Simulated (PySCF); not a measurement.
# C₆H₁₀BP: runs on many settings, part 2 of 2

PySCF 2.14.0. Atoms count from 0.

## 5. Indirect couplings: KT2/STO-3G

Job settings and geometry (Å):

```
{"job": {"kind": "j", "xc": "KT2", "basis": "STO-3G", "scf": {"guess": "1e", "max_cycle": 69}}, "charge": 0, "multiplicity": 3}
C     -2.399351     1.574963    -0.995311
C     -1.949173     0.986490    -0.054614
C     -1.372362     0.239927     1.048292
B     -0.249111    -0.689125     0.403688
P     -0.726028    -2.453417    -0.063886
C      1.206305    -0.175550     0.221301
C      2.230413    -1.027502     0.117705
C      1.466535     1.307384     0.211199
H     -2.818357     2.110157    -1.793815
H     -0.989261     0.953230     1.781936
H     -2.173563    -0.334574     1.523888
H     -0.138771    -2.541925    -1.310978
H     -1.998022    -2.204492    -0.543630
H      2.074422    -2.095912     0.131336
H      3.255285    -0.697598     0.037302
H      0.777124     1.807751    -0.466195
H      1.307282     1.719839     1.206926
H      2.487874     1.526673    -0.091439
```

Level: KT2/STO-3G.

What it wrote:

```text
NotImplementedError: this response code serves closed shells only; the SCF ended at -601.17569650 Eh with <S^2> = 2.0066
```

It took 21 s on 1 thread of Arm Neoverse V1, shared host; peak memory 0.42 GiB.

Diagnosis: The input makes an open shell, and this response code serves closed shells alone. Cure: restore the closed-shell charge and spin, or use an unrestricted response code.

## 6. NMR shieldings: BLYP/pcSseg-1 in dimethylsulfoxide

The job, as its differences from that of step 5:

```diff
@@ -1,2 +1,2 @@
-{"job": {"kind": "j", "xc": "KT2", "basis": "STO-3G", "scf": {"guess": "1e", "max_cycle": 69}}, "charge": 0, "multiplicity": 3}
+{"job": {"kind": "nmr", "xc": "BLYP", "basis": "pcSseg-1", "solvent": "dimethylsulfoxide", "pop": false, "grid": 4}, "charge": 0, "multiplicity": 1}
 C     -2.399351     1.574963    -0.995311
```

With the program's defaults for keys left out, this is: GIAO BLYP/pcSseg-1 NMR shielding, non-relativistic, IEF-PCM dimethylsulfoxide.

What it wrote:

```text
coarse grid: 15432 points
cycle   1  E = -600.3972641467  dE =  6.621e-01  |g| = 6.779e-01  |ddm| = 4.049e+00
cycle   2  E = -600.2878141417  dE =  1.095e-01  |g| = 9.086e-01  |ddm| = 1.709e+00
cycle   3  E = -600.5229097764  dE = -2.351e-01  |g| = 1.208e-01  |ddm| = 1.127e+00
cycle   4  E = -600.5257552271  dE = -2.845e-03  |g| = 6.878e-02  |ddm| = 1.719e-01
cycle   5  E = -600.5268045230  dE = -1.049e-03  |g| = 2.643e-02  |ddm| = 6.695e-02
cycle   6  E = -600.5269881849  dE = -1.837e-04  |g| = 8.071e-03  |ddm| = 2.814e-02
cycle   7  E = -600.5269986124  dE = -1.043e-05  |g| = 4.780e-03  |ddm| = 8.392e-03
cycle   8  E = -600.5270043527  dE = -5.740e-06  |g| = 7.216e-04  |ddm| = 4.002e-03
final grid: 385912 points
cycle   9  E = -600.6003435439  dE = -5.328e-05  |g| = 9.914e-03  |ddm| = 5.549e-02
cycle  10  E = -600.6003155955  dE =  2.795e-05  |g| = 1.423e-02  |ddm| = 2.102e-02
cycle  11  E = -600.6003683132  dE = -5.272e-05  |g| = 1.608e-03  |ddm| = 1.338e-02
cycle  12  E = -600.6003688955  dE = -5.824e-07  |g| = 6.512e-04  |ddm| = 1.849e-03
cycle  13  E = -600.6003690003  dE = -1.048e-07  |g| = 2.084e-04  |ddm| = 6.454e-04
cycle  14  E = -600.6003690103  dE = -9.949e-09  |g| = 7.867e-05  |ddm| = 2.051e-04
cycle  15  E = -600.6003690118  dE = -1.489e-09  |g| = 2.197e-05  |ddm| = 7.364e-05
cycle  16  E = -600.6003690119  dE = -1.180e-10  |g| = 6.565e-06  |ddm| = 2.150e-05
converged SCF energy = -600.6003690119

GIAO shielding tensors (ppm)
atom      isotropic    diamagn.    paramagn.     s11        s22        s33       span
  0 C      107.555     256.869    -149.314     33.086     35.797    253.782    220.696
  1 C       93.449     264.632    -171.183     -9.526      2.416    287.456    296.982
  2 C      161.303     254.182     -92.879    141.445    160.767    181.697     40.251
  3 B       13.836     193.504    -179.668    -65.040     -2.173    108.722    173.762
  4 P      492.338     969.836    -477.498    435.068    466.011    575.935    140.867
  5 C       13.834     258.814    -244.980    -99.656    -22.901    164.060    263.716
  6 C       36.829     253.276    -216.447    -63.920     42.102    132.306    196.225
  7 C      153.264     248.141     -94.877    137.221    145.269    177.303     40.082
  8 H       30.341      35.693      -5.351     25.031     25.227     40.766     15.735
  9 H       29.013      30.037      -1.024     26.021     26.981     34.037      8.015
 10 H       28.909      27.722       1.187     25.787     27.196     33.744      7.957
 11 H       29.131      32.507      -3.376     24.556     27.359     35.478     10.922
 12 H       29.335      31.612      -2.276     24.747     28.325     34.935     10.188
 13 H       25.654      32.409      -6.756     22.377     24.639     29.944      7.567
 14 H       25.511      30.935      -5.424     22.741     25.164     28.628      5.887
 15 H       29.332      32.769      -3.436     24.708     30.183     33.105      8.396
 16 H       29.363      30.420      -1.057     25.690     28.662     33.737      8.046
 17 H       29.941      30.545      -0.605     26.421     28.973     34.428      8.008
```

It took 45 s on 1 thread of Arm Neoverse V1, shared host; peak memory 0.85 GiB.

In short: δ C5 165.1, C6 142.1, C1 85.5, C0 71.4, H14 6.27, H13 6.13 ppm.

## 7. Side by side: NMR shifts

Shifts (ppm) of some atoms, chosen among heavy atoms and hydrogens apart, means over like atoms, with basis size and wall time:

| run | C5 | C6 | C1 | C0 | C2 | H9 | H8 | functions | time |
| --- | --- | --- | --- | --- | --- | --- | --- | --- | --- |
| PBE0/pcSseg-1 | 161.6 | 144.2 | 84.0 | 76.9 | 16.1 | 2.61 | 1.32 | 193 | 29 s |
| BLYP/pcSseg-1 in dimethylsulfoxide | 165.1 | 142.1 | 85.5 | 71.4 | 17.6 | 2.82 | 1.44 | 193 | 45 s |

## 8. What came out

What follows sums up all 2 parts.

```
                                                              quantity                                            value
                                13C shifts against TMS (PBE0/pcSseg-1)         161.6, 144.2, 84.0, 76.9, 24.2, 16.1 ppm
1H shifts against TMS (PBE0/pcSseg-1, means over atoms taken as alike)           6.32, 6.18, 2.61, 2.56, 2.19, 1.32 ppm
                           11B shifts against BF3·OEt2 (PBE0/pcSseg-1)                                         78.1 ppm
                              31P shifts against H3PO4 (PBE0/pcSseg-1)                                       -204.6 ppm
                                       lowest singlet (PBE0/def2-SVPD)                      4.27 eV (291 nm), f = 0.085
                              brightest single state of those computed                      state 4, 5.44 eV, f = 0.088
                                                        lowest triplet                                          3.16 eV
                      largest coupling of the table (mPW1PW91/IGLO-II)                          1J(C,H) C0–H8, 240.6 Hz
                                              range of the shift of C0                                 71.4 to 76.9 ppm
                                         property runs in this session  5, of which 1 failed and 0 gave unsound results
```

**Reading.** Single values in the summary come from the first run of each kind that ended normally (PBE0/pcSseg-1; PBE0/def2-SVPD; mPW1PW91/IGLO-II), which need not be the best level. C5 (fully substituted alkene carbon) lies farthest downfield among carbon, at 161.6 ppm; the olefinic region. At PBE0/pcSseg-1: The largest span, 287 ppm, is at C1, where the paramagnetic term is -164 ppm. The first singlet state (HOMO→LUMO 0.93) lies at 4.27 eV and is bright; of the 6 states computed, the strongest absorption comes from state 4 at 5.44 eV. The lowest triplet lies 1.11 eV below the lowest singlet (triplets in Tamm-Dancoff, singlets in full TDDFT). Of the pairs tabulated at mPW1PW91/IGLO-II, C0–H8 couples most strongly (240.6 Hz; Fermi contact 241.5 Hz). Couplings across rotatable bonds belong to this one conformer; where others are populated, the observed values are averages. Among the atoms with a shift in every run: In ppm, C0 moves most: its shift spreads over 5.5 ppm, from 71.4 (BLYP/pcSseg-1 in dimethylsulfoxide) to 76.9 (PBE0/pcSseg-1).
